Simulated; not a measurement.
# Ta3Ru: a frozen normal mode

Aim: for Ta3Ru, trace the energy along mode 7.

Computed with an electronic-structure code (DFT r2SCAN, scalar-relativistic, plane waves, PAW, unless a step's input says otherwise).

1 further run of the same task is left out (set aside as unsound or not needed). Runs told in other sessions of the task aren't counted.

## Step 1: The structure to begin with

The structure is cubic, space group Fm-3m (No. 225). Conventional cell: a = 6.429 Å, b = 6.429 Å, c = 6.429 Å, α = 90.00°, β = 90.00°, γ = 90.00°. Ta (site symmetry -43m) is surrounded by 4 Ta at 2.78 Å and 4 Ru at 2.78 Å. Ta (site symmetry m-3m) is surrounded by 8 Ta at 2.78 Å. Ru (site symmetry m-3m) has 8 Ta at 2.78 Å in its first shell of neighbours.

Structure file:

```cif
data_structure
_symmetry_space_group_name_H-M 'Fm-3m'
_symmetry_Int_Tables_number 225
_cell_length_a 6.4290
_cell_length_b 6.4290
_cell_length_c 6.4290
_cell_angle_alpha 90.000
_cell_angle_beta 90.000
_cell_angle_gamma 90.000
_cell_volume 265.73
loop_
_atom_site_label
_atom_site_type_symbol
_atom_site_symmetry_multiplicity
_atom_site_Wyckoff_symbol
_atom_site_fract_x
_atom_site_fract_y
_atom_site_fract_z
_atom_site_occupancy
Ta1 Ta 8 c 0.25000 0.75000 0.75000 1
Ta2 Ta 4 b 0.50000 0.00000 0.00000 1
Ru1 Ru 4 a 0.00000 0.00000 0.00000 1
```

It goes back to an entry of the Materials Project, which need not be the stable form.

It is the result of an earlier relaxation at this level (volume 16.61 Å³/atom; gap on the mesh: none (metal)).

## Step 2: The reference cell

Reference values: F = -35724.6272 eV; pressure 0.12 GPa; largest force 0.000 eV/Å; gap on the mesh none (metal). It was computed beforehand with the settings of the runs below.

## Step 3: The scan: a frozen normal mode

Mode 7 of the phonon run on this cell, counted from the lowest, is frozen in: each atom moves by x times its row below, so x is the largest displacement.

```
atom     ux      uy     uz
 Ta1  0.000  -0.435  0.000
 Ta2  0.000  -0.435  0.000
 Ta3  0.000   0.312  0.000
 Ru4  0.000   1.000  0.000
```

## Step 4: At x = -0.300 Å

File input.yaml:

```yaml
crystal:
  lattice:
    - [0.0, 3.2145212709, 3.2145212709]
    - [3.2145212709, 0.0, 3.2145212709]
    - [3.2145212709, 3.2145212709, 0.0]
  atoms:
    - { symbol: Ta, position: [0.2703028143, 0.2296971857, 0.2703028143] }
    - { symbol: Ta, position: [0.7703028143, 0.7296971857, 0.7703028143] }
    - { symbol: Ta, position: [0.4854585308, 0.5145414692, 0.4854585308] }
    - { symbol: Ru, position: [-0.046663247, 0.046663247, -0.046663247] }
basis:
  ecutwfc: 500
kpoints:
  mp_grid: { grid: [14, 14, 14] }
hamiltonian:
  xc: r2scan
scf:
  occupations: { method: gaussian, width: 0.15 }
output:
  forces: true
  stress: true
  eigenvalues: true
```

Launch:

```bash
> dft run input.yaml --threads 2 --pin off --max-ram 5120MiB --backend cpu --events-out ev --progress --plain --runs-dir out
```

## Step 5: At x = 0.225 Å

File input.yaml:

```yaml
crystal:
  lattice:
    - [0.0, 3.2145212709, 3.2145212709]
    - [3.2145212709, 0.0, 3.2145212709]
    - [3.2145212709, 3.2145212709, 0.0]
  atoms:
    - { symbol: Ta, position: [0.2347728893, 0.2652271107, 0.2347728893] }
    - { symbol: Ta, position: [0.7347728893, 0.7652271107, 0.7347728893] }
    - { symbol: Ta, position: [0.5109061019, 0.4890938981, 0.5109061019] }
    - { symbol: Ru, position: [0.0349974352, -0.0349974352, 0.0349974352] }
basis:
  ecutwfc: 500
kpoints:
  mp_grid: { grid: [14, 14, 14] }
hamiltonian:
  xc: r2scan
scf:
  occupations: { method: gaussian, width: 0.15 }
output:
  forces: true
  stress: true
  eigenvalues: true
```

## Step 6: Point x = -0.150 Å

File input.yaml:

```yaml
crystal:
  lattice:
    - [0.0, 3.2145212709, 3.2145212709]
    - [3.2145212709, 0.0, 3.2145212709]
    - [3.2145212709, 3.2145212709, 0.0]
  atoms:
    - { symbol: Ta, position: [0.2601514071, 0.2398485929, 0.2601514071] }
    - { symbol: Ta, position: [0.7601514071, 0.7398485929, 0.7601514071] }
    - { symbol: Ta, position: [0.4927292654, 0.5072707346, 0.4927292654] }
    - { symbol: Ru, position: [-0.0233316235, 0.0233316235, -0.0233316235] }
basis:
  ecutwfc: 500
kpoints:
  mp_grid: { grid: [14, 14, 14] }
hamiltonian:
  xc: r2scan
scf:
  occupations: { method: gaussian, width: 0.15 }
output:
  forces: true
  stress: true
  eigenvalues: true
```

## Step 7: Point x = 0.075 Å

File input.yaml:

```yaml
crystal:
  lattice:
    - [0.0, 3.2145212709, 3.2145212709]
    - [3.2145212709, 0.0, 3.2145212709]
    - [3.2145212709, 3.2145212709, 0.0]
  atoms:
    - { symbol: Ta, position: [0.2449242964, 0.2550757036, 0.2449242964] }
    - { symbol: Ta, position: [0.7449242964, 0.7550757036, 0.7449242964] }
    - { symbol: Ta, position: [0.5036353673, 0.4963646327, 0.5036353673] }
    - { symbol: Ru, position: [0.0116658117, -0.0116658117, 0.0116658117] }
basis:
  ecutwfc: 500
kpoints:
  mp_grid: { grid: [14, 14, 14] }
hamiltonian:
  xc: r2scan
scf:
  occupations: { method: gaussian, width: 0.15 }
output:
  forces: true
  stress: true
  eigenvalues: true
  write_density: true
  write_potential: true
  elf: true
  volumetric_format: npy
```

## Step 8: At x = 0.263 Å

File input.yaml:

```yaml
crystal:
  lattice:
    - [0.0, 3.2145212709, 3.2145212709]
    - [3.2145212709, 0.0, 3.2145212709]
    - [3.2145212709, 3.2145212709, 0.0]
  atoms:
    - { symbol: Ta, position: [0.2322350375, 0.2677649625, 0.2322350375] }
    - { symbol: Ta, position: [0.7322350375, 0.7677649625, 0.7322350375] }
    - { symbol: Ta, position: [0.5127237856, 0.4872762144, 0.5127237856] }
    - { symbol: Ru, position: [0.0408303411, -0.0408303411, 0.0408303411] }
basis:
  ecutwfc: 500
kpoints:
  mp_grid: { grid: [14, 14, 14] }
hamiltonian:
  xc: r2scan
scf:
  occupations: { method: gaussian, width: 0.15 }
output:
  forces: true
  stress: true
  eigenvalues: true
```

## Step 9: Point x = 0.188 Å

File input.yaml:

```yaml
crystal:
  lattice:
    - [0.0, 3.2145212709, 3.2145212709]
    - [3.2145212709, 0.0, 3.2145212709]
    - [3.2145212709, 3.2145212709, 0.0]
  atoms:
    - { symbol: Ta, position: [0.2373107411, 0.2626892589, 0.2373107411] }
    - { symbol: Ta, position: [0.7373107411, 0.7626892589, 0.7373107411] }
    - { symbol: Ta, position: [0.5090884183, 0.4909115817, 0.5090884183] }
    - { symbol: Ru, position: [0.0291645294, -0.0291645294, 0.0291645294] }
basis:
  ecutwfc: 500
kpoints:
  mp_grid: { grid: [14, 14, 14] }
hamiltonian:
  xc: r2scan
scf:
  occupations: { method: gaussian, width: 0.15 }
output:
  forces: true
  stress: true
  eigenvalues: true
```

## Step 10: x = 0.113 Å

File input.yaml:

```yaml
crystal:
  lattice:
    - [0.0, 3.2145212709, 3.2145212709]
    - [3.2145212709, 0.0, 3.2145212709]
    - [3.2145212709, 3.2145212709, 0.0]
  atoms:
    - { symbol: Ta, position: [0.2423864446, 0.2576135554, 0.2423864446] }
    - { symbol: Ta, position: [0.7423864446, 0.7576135554, 0.7423864446] }
    - { symbol: Ta, position: [0.505453051, 0.494546949, 0.505453051] }
    - { symbol: Ru, position: [0.0174987176, -0.0174987176, 0.0174987176] }
basis:
  ecutwfc: 500
kpoints:
  mp_grid: { grid: [14, 14, 14] }
hamiltonian:
  xc: r2scan
scf:
  occupations: { method: gaussian, width: 0.15 }
output:
  forces: true
  stress: true
  eigenvalues: true
```

## Step 11: x = 0.037 Å

File input.yaml:

```yaml
crystal:
  lattice:
    - [0.0, 3.2145212709, 3.2145212709]
    - [3.2145212709, 0.0, 3.2145212709]
    - [3.2145212709, 3.2145212709, 0.0]
  atoms:
    - { symbol: Ta, position: [0.2474621482, 0.2525378518, 0.2474621482] }
    - { symbol: Ta, position: [0.7474621482, 0.7525378518, 0.7474621482] }
    - { symbol: Ta, position: [0.5018176837, 0.4981823163, 0.5018176837] }
    - { symbol: Ru, position: [0.0058329059, -0.0058329059, 0.0058329059] }
basis:
  ecutwfc: 500
kpoints:
  mp_grid: { grid: [14, 14, 14] }
hamiltonian:
  xc: r2scan
scf:
  occupations: { method: gaussian, width: 0.15 }
output:
  forces: true
  stress: true
  eigenvalues: true
  write_density: true
  write_potential: true
  elf: true
  volumetric_format: npy
```

(Steps that only read results are left out.)

**Question.** What will these runs give? Wanted: harmonic wavenumber of the mode.

As calculated:

```
                                          quantity     value
                   harmonic wavenumber of the mode  186 cm⁻¹
the same from the force at an amplitude of 0.037 Å  186 cm⁻¹
```

**Reading.** The force at the smallest amplitude gives 186 cm⁻¹ against 186 cm⁻¹ from the phonon run, so the curve is close to a parabola there. No sampled point lies below the undisturbed cell. The runs treat Ta without spin-orbit coupling.

Run times: 9 of the runs behind this (r2SCAN single point; inputs of 4 atoms) took 9.3 to 39 s of wall time each (median 29 s), on 2 threads of Intel Xeon Platinum 8488C (Sapphire Rapids). The hosts were shared, so the times are rough. The program was a development build.
